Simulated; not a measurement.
**WF2: magnetic order and moments**

The task, for WF2: test the held total moment.

Program: an electronic-structure code. Level of theory: DFT PBEsol, scalar-relativistic, plane waves, PAW. These are calculated values, not measurements.

### 1 Starting point

It takes space group P4_2/mnm (No. 136, tetragonal). Conventional cell: a = 5.438 Å, b = 5.438 Å, c = 2.633 Å, α = 90.00°, β = 90.00°, γ = 90.00°. W (site symmetry mmm) has 6 F at 2.14 to 2.15 Å as nearest neighbours. F (site symmetry m2m) has 3 W at 2.14 to 2.15 Å as nearest neighbours.

Coordinates:

```cif
data_structure
_symmetry_space_group_name_H-M 'P 1'
_symmetry_Int_Tables_number 1
_cell_length_a 5.4382
_cell_length_b 5.4382
_cell_length_c 2.6334
_cell_angle_alpha 90.000
_cell_angle_beta 90.000
_cell_angle_gamma 90.000
_cell_volume 77.88
loop_
_atom_site_label
_atom_site_type_symbol
_atom_site_fract_x
_atom_site_fract_y
_atom_site_fract_z
_atom_site_occupancy
W1 W 0.00000 0.00000 0.00000 1
W2 W 0.50000 0.50000 0.50000 1
F1 F 0.27838 0.27838 0.00000 1
F2 F 0.72162 0.72162 0.00000 1
F3 F 0.77838 0.22162 0.50000 1
F4 F 0.22162 0.77838 0.50000 1
```

This cell was relaxed beforehand with the same method: volume 12.98 Å³/atom, gap on the mesh none (metal).

The structure is invented: a known structure type filled with these elements, not a reported compound.

### 2 Held total moment: 0 μB

The input, input.yaml:

```yaml
crystal:
  lattice:
    - [5.4382448713, 0.0, 0.0]
    - [0.0, 5.4382448713, 0.0]
    - [0.0, 0.0, 2.6333749401]
  atoms:
    - { symbol: W, position: [0.0, 0.0, 0.0] }
    - { symbol: W, position: [0.5, 0.5, 0.5] }
    - { symbol: F, position: [0.2783836548, 0.2783836548, 0.0] }
    - { symbol: F, position: [0.7216163452, 0.7216163452, 0.0] }
    - { symbol: F, position: [0.7783836548, 0.2216163452, 0.5] }
    - { symbol: F, position: [0.2216163452, 0.7783836548, 0.5] }
basis:
  ecutwfc: 420
kpoints:
  mp_grid: { grid: [8, 8, 14] }
hamiltonian:
  xc: pbesol
scf:
  occupations: { method: gaussian, width: 0.1 }
  lower_state_search: "off"
output:
  forces: true
  stress: true
  eigenvalues: true
magnetization:
  spin_polarized: true
  initial_magnetization: 0.0
  spin_locking: { lock_magnetization: hard }
```

Command:

```bash
$ dft run input.yaml --threads 1 --pin off --max-ram 2560MiB --backend cpu --events-out ev --progress --plain --runs-dir out
```

The log of the run, cut to the lines that bear on the results:

```text
Warning: output.stress: scf.convergence.dr2_threshold = 1e-7 eV (the SCF's general default) is looser than the 6e-10 eV advised for a printed stress (1e-10 eV for each atom of the cell: 6). What an SCF threshold leaves in a stress goes as its square root, and in the free energy as the [...]
Warning: RAYON_NUM_THREADS=1 ignored (pool sized by the plan → 1); use --threads N
[...]
Pseudopotentials: kind: paw
Pseudopotential: W, paw, valence charge 14, recommended cutoff 420 eV (normal), W.paw
Pseudopotential: F, paw, valence charge 7, recommended cutoff 420 eV (normal), F.paw
Functional definition: PBEsol
[...]
Crystal: 6 atoms, lattice volume = 77.881 Å³
Basis set: ecut = 420 eV, 1533 PW (Γ), exchange–correlation on 80×80×36 points (8 copies of the dense FFT grid, shifted against one another)
[...]
Per-site moments (μB) at R_I (Å): [(0.0, 0.8831641710140958), (0.0, 0.883164171014096), (0.0, 0.8831641710140958), (0.0, 0.883164171014096), (0.0, 0.883164171014096), (0.0, 0.883164171014096)]
Free energy (F): -23708.930269 eV
[...]
E sigma→0 (E₀):  -23708.919228 eV
Entropy (-TS):   -0.022082 eV (-3.680 meV/atom)
Fermi energy:    12.748109 (↑ 12.748109, ↓ 12.748109) eV
[...]
--- Forces (eV/Å), atoms counted from 1 ---
  atom   1  W     -0.00000000    -0.00000000     0.00000000
  atom   2  W     -0.00000000     0.00000000     0.00000000
  atom   3  F      0.00029485     0.00029485     0.00000000
  atom   4  F     -0.00029485    -0.00029485     0.00000000
  atom   5  F      0.00029485    -0.00029485     0.00000000
  atom   6  F     -0.00029485     0.00029485     0.00000000
[...]
--- Stress (GPa, compression-positive) ---
        0.021532       0.000000       0.000000
        0.000000       0.021532       0.000000
        0.000000       0.000000       0.048446
  P = ⅓ Tr σ = 0.0305 GPa (0.305 kbar)
--- Band table (eV; the first three rows and the last of 240) ---
[...]
```

It took 46 s on 1 thread of Arm Neoverse N1, shared host; peak memory 0.59 GiB.

Result: -3951.4865 eV/atom at zero smearing, pressure 0.03 GPa and no gap on the mesh. The log warns that no starting moments were given.

### 3 Held total moment: 0.5 μB

input.yaml: that of step 2 with these lines changed.

```diff
@@ -27,3 +27,3 @@
   spin_polarized: true
-  initial_magnetization: 0.0
+  initial_magnetization: 0.5
   spin_locking: { lock_magnetization: hard }
```

Command:

```bash
$ dft run input.yaml --threads 1 --pin off --max-ram 2560MiB --backend cpu --events-out ev --progress --plain --runs-dir out
```

The log of the run, cut to the lines that bear on the results:

```text
[...]
SCF converged after 10 iterations
Stability checked in part: among states of this total moment the steps that led to this state did not find it unstable. No probe was made; neither looks for a lower state of another moment (fixed_total_moment; see scf.lower_state_search)
Magnetization: 0.5000 μB (28.2500 up, 27.7500 down)
Absolute magnetization: 0.5121 μB (∫|ρ↑−ρ↓|, with the PAW one-centre terms)
[...]
  atom   3  F     -0.00661411    -0.00661411     0.00000000
  atom   4  F      0.00661411     0.00661411     0.00000000
  atom   5  F     -0.00661411     0.00661411     0.00000000
  atom   6  F      0.00661411    -0.00661411     0.00000000
[...]
--- Stress (GPa, compression-positive) ---
        0.267382       0.000000       0.000000
        0.000000       0.267382       0.000000
        0.000000       0.000000       0.116588
  P = ⅓ Tr σ = 0.2171 GPa (2.171 kbar)
--- Band table (eV; the first three rows and the last of 240) ---
[...]
```

Wall time 94 s (1 thread of Arm Neoverse N1, shared host); peak memory 0.64 GiB.

Result: -3951.4872 eV/atom at zero smearing, pressure 0.22 GPa, largest force 0.009 eV/Å and no gap on the mesh. Site moments in spheres: W +0.12 (×2) μB; cell moment 0.50 μB.

### 4 Held total moment: 1 μB

input.yaml: that of step 3 with these lines changed.

```diff
@@ -27,3 +27,3 @@
   spin_polarized: true
-  initial_magnetization: 0.5
+  initial_magnetization: 1.0
   spin_locking: { lock_magnetization: hard }
```

Command:

```bash
$ dft run input.yaml --threads 1 --pin off --max-ram 2560MiB --backend cpu --events-out ev --progress --plain --runs-dir out
```

The log of the run:

```text
Warning: output.stress: scf.convergence.dr2_threshold = 1e-7 eV (the SCF's general default) is looser than the 6e-10 eV advised for a printed stress (1e-10 eV for each atom of the cell: 6). What an SCF threshold leaves in a stress goes as its square root, and in the free energy as the threshold itself, and one threshold admits the most on a small cell: of the crystals measured, under no hybrid functional and no lock of the moments, on runs that ended without the residual-converged pass, on stresses that held no estimate of that error, the worst erred by over 100 MPa in a component at 1e-7 eV an atom and by under 5 at 1e-10. Set scf.convergence.dr2_threshold to 6e-10 eV or tighter. The threshold is an SCF's pass mark: one that does not reach it within its budget of iterations ends unconverged, or closes short of it on a stop that the run arms, and scf.convergence.dr2_threshold's page says what that costs each kind of run
Warning: RAYON_NUM_THREADS=1 ignored (pool sized by the plan → 1); use --threads N
Engine: dft, aarch64-unknown-linux-gnu
[... 4 set-up lines as earlier in the session ...]
  exchange = pbesol_x
  correlation = pbesol_c
Crystal: 6 atoms, lattice volume = 77.881 Å³
Basis set: ecut = 420 eV, 1533 PW (Γ), exchange–correlation on 80×80×36 points (8 copies of the dense FFT grid, shifted against one another)
Bands: 35, of which v1, the nominal top of the filled ones, is band 28 counted from 1 (27 counted from 0)
Symmetry: 16 space group operations
Space group: P42/mnm (ITA 136), of the structure as read, at distance tolerance 4.3e-5 Å
Magnetic group: BNS 136.495 (UNI 1155), of the structure as read, at distance tolerance 4.3e-5 Å
k-points: 120 of 896
Non-local potential: W, projectors of the file, l = 0: 3, l = 1: 2, l = 2: 2, l = 3: 1
Non-local potential: F, projectors of the file, l = 0: 2, l = 1: 2, l = 2: 1
PAW form: soft (Blöchl's): semilocal exchange-correlation on the pseudo side does not see the compensation charge
PAW frozen core: W, regenerated for the run's functional, and the local potential with it (the file was generated under x = pbe(κ = 0.804, μ = 0.2195149727645171), c = pbe(β = 0.06672455060314922))
PAW frozen core: F, regenerated for the run's functional, and the local potential with it (the file was generated under x = pbe(κ = 0.804, μ = 0.2195149727645171), c = pbe(β = 0.06672455060314922))
PAW one-centre angular grid: W, 590 points (default); XC on 64 Gauss nodes
PAW one-centre angular grid: F, 110 points (default); XC on 64 Gauss nodes
Initial density: superposition of atomic densities (chi_scale 0.1, normalization cell, long waves kept (reshape's long-wave potential 0.01 eV rms))
Starting moments: Σ|m| = 1 μB on 6 of 6 sites
Initial wavefunctions: pseudopotential atomic-orbital guess
Functional: x = pbesol(κ = 0.804, μ = 0.12345679012345678), c = pbesol(β = 0.046)
SCF iter   1: F=—  HF=-23715.424899 eV  |F-HF|=—  |Δ(HF+E_count)|=         —  Δρ=9.89e-2 (↑9.89e-2 ↓7.96e-2)  dr2=2.65e1  dr2_m=1.07e-1  M=1.000 μB ∫|m|=1.003 μB  β_m=0.30  ethr=3.10e-3  ⟨swp⟩=5.8  Hψ=35839  notcnv=0
preconditioner: auto → Kerker (q_TF=auto, 2.582 Å⁻¹)  [metal: Δε(μ)=0.007 eV  Ē_g=10.936 eV  σ=0.100 eV  W_gap=0.04  n_scr=14 (ndim 8)  ℏωp=26.6 eV  f_vac=0.073  D(μ)=6.17/eV (n_scr^D=78)]
spin=Collinear: Kerker preconditioning applied to the charge; magnetization (m = ρ↑ − ρ↓) channel mixes plain (no charge-response kernel on spin).
SCF iter   2: F=—  HF=-23710.918793 eV  |F-HF|=—  |Δ(HF+E_count)|=    4.51e0  Δρ=4.65e-2 (↑4.65e-2 ↓3.28e-2)  dr2=6.51e0  dr2_m=8.52e-2  M=1.000 μB ∫|m|=1.004 μB  β_m=0.40  ethr=3.10e-3  ⟨swp⟩=3.0  Hψ=17427  notcnv=0  defer=285
SCF iter   3: F=—  HF=-23709.529642 eV  |F-HF|=—  |Δ(HF+E_count)|=    1.39e0  Δρ=2.18e-2 (↑2.18e-2 ↓1.86e-2)  dr2=1.75e0  dr2_m=2.94e-2  M=1.000 μB ∫|m|=1.004 μB  β_m=0.65  ethr=3.10e-3  ⟨swp⟩=2.6  Hψ=15076  notcnv=0  defer=320
SCF iter   4: F=—  HF=-23708.942335 eV  |F-HF|=—  |Δ(HF+E_count)|=   5.87e-1  Δρ=6.20e-3 (↑6.20e-3 ↓5.60e-3)  dr2=1.16e-1  dr2_m=7.38e-4  M=1.000 μB ∫|m|=1.021 μB  β_m=0.82  ethr=3.10e-3  ⟨swp⟩=2.9  Hψ=15239  notcnv=0  defer=308
SCF iter   5: F=—  HF=-23708.940417 eV  |F-HF|=—  |Δ(HF+E_count)|=   1.92e-3  Δρ=2.25e-3 (↑2.25e-3 ↓2.11e-3)  dr2=3.28e-2  dr2_m=4.99e-5  M=1.000 μB ∫|m|=1.020 μB  β_m=0.91  ethr=2.07e-4  ⟨swp⟩=2.9  Hψ=17037  notcnv=0  defer=311
SCF iter   6: F=—  HF=-23708.942566 eV  |F-HF|=—  |Δ(HF+E_count)|=   2.15e-3  Δρ=9.78e-4 (↑9.54e-4 ↓9.78e-4)  dr2=4.80e-3  dr2_m=3.31e-5  M=1.000 μB ∫|m|=1.021 μB  β_m=0.96  ethr=5.86e-5  ⟨swp⟩=2.2  Hψ=9507  notcnv=0  defer=311
SCF iter   7: F=—  HF=-23708.947031 eV  |F-HF|=—  |Δ(HF+E_count)|=   4.47e-3  Δρ=2.46e-4 (↑2.46e-4 ↓2.37e-4)  dr2=1.95e-4  dr2_m=1.22e-6  M=1.000 μB ∫|m|=1.020 μB  β_m=0.98  ethr=8.57e-6  ⟨swp⟩=2.0  Hψ=11815  notcnv=0  defer=311
SCF iter   8: F=—  HF=-23708.947611 eV  |F-HF|=—  |Δ(HF+E_count)|=   5.79e-4  Δρ=7.18e-5 (↑7.18e-5 ↓7.00e-5)  dr2=1.24e-5  dr2_m=2.18e-7  M=1.000 μB ∫|m|=1.019 μB  β_m=0.99  ethr=3.48e-7  ⟨swp⟩=2.1  Hψ=12874  notcnv=0  defer=311
SCF iter   9: F=—  HF=-23708.947635 eV  |F-HF|=—  |Δ(HF+E_count)|=   2.41e-5  Δρ=1.28e-5 (↑1.14e-5 ↓1.28e-5)  dr2=3.70e-7  dr2_m=6.95e-9  M=1.000 μB ∫|m|=1.019 μB  β_m=0.99  ethr=2.21e-8  ⟨swp⟩=2.1  Hψ=12590  notcnv=0  defer=311
SCF iter  10: F=-23708.947635 eV  HF=-23708.947635 eV  |F-HF|=2.89e-9  |Δ(HF+E_count)|=   4.00e-7  Δρ=1.28e-6 (↑1.25e-6 ↓1.28e-6)  dr2=2.09e-9  dr2_m=5.76e-11  M=1.000 μB ∫|m|=1.019 μB  ethr=1.79e-10  ⟨swp⟩=11.1  Hψ=37920  notcnv=0
SCF 1 converged in 10 iterations: F = -23708.947635 eV  dr2 = 2.09e-9
SCF converged after 10 iterations
Stability checked in part: among states of this total moment the steps that led to this state did not find it unstable. No probe was made; neither looks for a lower state of another moment (fixed_total_moment; see scf.lower_state_search)
Magnetization: 1.0000 μB (28.5000 up, 27.5000 down)
Absolute magnetization: 1.0224 μB (∫|ρ↑−ρ↓|, with the PAW one-centre terms)
Spin contamination: 0.0044 ħ² per cell (⟨S²⟩ above its minimum at these occupations)
Per-site moments (μB) at R_I (Å): [(0.24708779813599957, 0.8831641710140958), (0.24708779813599938, 0.883164171014096), (0.02483598646079535, 0.8831641710140958), (0.024835986460795323, 0.883164171014096), (0.02483598646079525, 0.883164171014096), (0.02483598646079526, 0.883164171014096)]
Free energy (F): -23708.947635 eV
Harris-Foulkes:  -23708.947635 eV  (|F-HF|=2.89e-9)
Internal energy: -23708.923045 eV  (E = F + TS)
E sigma→0 (E₀):  -23708.935340 eV
Entropy (-TS):   -0.024591 eV (-4.098 meV/atom)
Fermi energy:    12.846476 (↑ 12.830658, ↓ 12.862295) eV
--- Per-component energies (eV) ---
  E_band       = -506.019953
  E_kinetic    = 1730.304441
  E_local      = -4409.212610  (includes V_loc(G=0)·N_el)
  E_nonlocal   = 308.989969
  E_hartree    = 1630.321182
  E_xc         = -839.418443
  E_vxc        = -875.908041  (∫ρ·V_xc dr)
  E_paw        = -17649.298971  (= ΣΔE_a)
  E_vpaw       = -520.843190  (= ΣTr[D̂ρ^β])
  E_aug_tail   = 0.007934  (compensation charges beyond the density's cutoff)
  E_ewald      = -4481.229901
  E_core_change = 0.613355  (= ΣΔE_core)
  E_smearing   = -0.024591  (= −TS)
  E_closure    = 0.000000  (closes the sum)
  Σ components = -23708.947635   (vs F -23708.947635, Δ=0.00e0)
--- Forces (eV/Å), atoms counted from 1 ---
  atom   1  W     -0.00000000    -0.00000000     0.00000000
  atom   2  W     -0.00000000     0.00000000     0.00000000
  atom   3  F     -0.01788551    -0.01788551     0.00000000
  atom   4  F      0.01788551     0.01788551     0.00000000
  atom   5  F     -0.01788551     0.01788551     0.00000000
  atom   6  F      0.01788551    -0.01788551     0.00000000
  max |Σ_I F_I| component: 6.94e-18 eV/Å
--- Stress (GPa, compression-positive) ---
        0.908403       0.000000       0.000000
        0.000000       0.908403       0.000000
        0.000000       0.000000       0.418258
  P = ⅓ Tr σ = 0.7450 GPa (7.450 kbar)
--- Band table (eV; the first three rows and the last of 240) ---
  k-point 0 ↑: bands = ["-62.4407", "-62.4395", "-27.1154", "-27.1154", "-26.7553", "-26.7553", "-26.0520", "-26.0460", "-14.8867", "-14.5463", "-14.1800", "-14.1800", "1.1553", "1.9324", "2.6546", "3.3634", "3.3634", "4.6020", "4.6020", "4.7265", "4.7265", "5.1036", "5.2559", "5.3473", "8.3066", "8.4103", "11.3185", "12.1283", "13.1895", "13.3543", "14.3209", "14.3209", "15.6078", "15.6078", "16.0521"]
  k-point 1 ↑: bands = ["-62.4358", "-62.4347", "-27.1036", "-27.1036", "-26.7484", "-26.7484", "-26.1231", "-26.1176", "-14.8512", "-14.5203", "-14.1814", "-14.1814", "1.2492", "1.9943", "2.7098", "3.2842", "3.2842", "4.5609", "4.5609", "4.7292", "4.7292", "4.9184", "5.1541", "5.2596", "8.5693", "8.6819", "11.3420", "12.3306", "13.1664", "13.4574", "13.8861", "13.8861", "15.4820", "15.4820", "16.0583"]
  k-point 2 ↑: bands = ["-62.4222", "-62.4212", "-27.0702", "-27.0702", "-26.7290", "-26.7290", "-26.3188", "-26.3147", "-14.7520", "-14.4484", "-14.1856", "-14.1856", "1.5023", "2.1565", "2.8715", "3.0788", "3.0788", "4.4476", "4.4673", "4.4673", "4.6586", "4.6944", "4.6944", "5.2644", "9.3465", "9.4609", "11.4101", "12.8622", "13.0196", "13.0196", "13.0970", "13.7248", "15.1814", "15.1814", "16.0791"]
  k-point 119 ↓: bands = ["-62.1674", "-62.1674", "-27.2794", "-27.2794", "-26.5708", "-26.5708", "-26.3162", "-26.3162", "-14.1876", "-14.1876", "-14.0533", "-14.0533", "2.2694", "2.2694", "2.5891", "2.5891", "2.8189", "2.8189", "3.0848", "3.0848", "4.8954", "4.8954", "4.9539", "4.9539", "10.6126", "10.6126", "12.7872", "12.7872", "14.1519", "14.1519", "15.1286", "15.1286", "15.9851", "15.9851", "19.0825"]
```

It took 93 s on 1 thread of Arm Neoverse N1, shared host; peak memory 0.64 GiB.

This run gives -3951.4892 eV/atom at zero smearing, pressure 0.75 GPa, largest force 0.025 eV/Å and no gap on the mesh. Site moments in spheres: W +0.25 (×2) μB; cell moment 1.00 μB.

### 5 Held total moment set to 1.5 μB

input.yaml: that of step 4 with these lines changed.

```diff
@@ -27,3 +27,3 @@
   spin_polarized: true
-  initial_magnetization: 1.0
+  initial_magnetization: 1.5
   spin_locking: { lock_magnetization: hard }
```

Command:

```bash
$ dft run input.yaml --threads 1 --pin off --max-ram 2560MiB --backend cpu --events-out ev --progress --plain --runs-dir out
```

The log of the run, cut to the lines that bear on the results:

```text
[...]
SCF converged after 10 iterations
Stability checked in part: among states of this total moment the steps that led to this state did not find it unstable. No probe was made; neither looks for a lower state of another moment (fixed_total_moment; see scf.lower_state_search)
Magnetization: 1.5000 μB (28.7500 up, 27.2500 down)
Absolute magnetization: 1.5252 μB (∫|ρ↑−ρ↓|, with the PAW one-centre terms)
[...]
  atom   3  F     -0.09720685    -0.09720685     0.00000000
  atom   4  F      0.09720685     0.09720685     0.00000000
  atom   5  F     -0.09720685     0.09720685     0.00000000
  atom   6  F      0.09720685    -0.09720685     0.00000000
[...]
--- Stress (GPa, compression-positive) ---
        2.326467       0.000000       0.000000
        0.000000       2.326467       0.000000
        0.000000       0.000000       0.686028
  P = ⅓ Tr σ = 1.7797 GPa (17.797 kbar)
--- Band table (eV; the first three rows and the last of 240) ---
[...]
```

Wall time 92 s (1 thread of Arm Neoverse N1, shared host); peak memory 0.64 GiB.

Result: -3951.4883 eV/atom at zero smearing, pressure 1.78 GPa, largest force 0.137 eV/Å and no gap on the mesh. Site moments in spheres: W +0.37 (×2) μB; cell moment 1.50 μB.

[end of part 1 of 3]
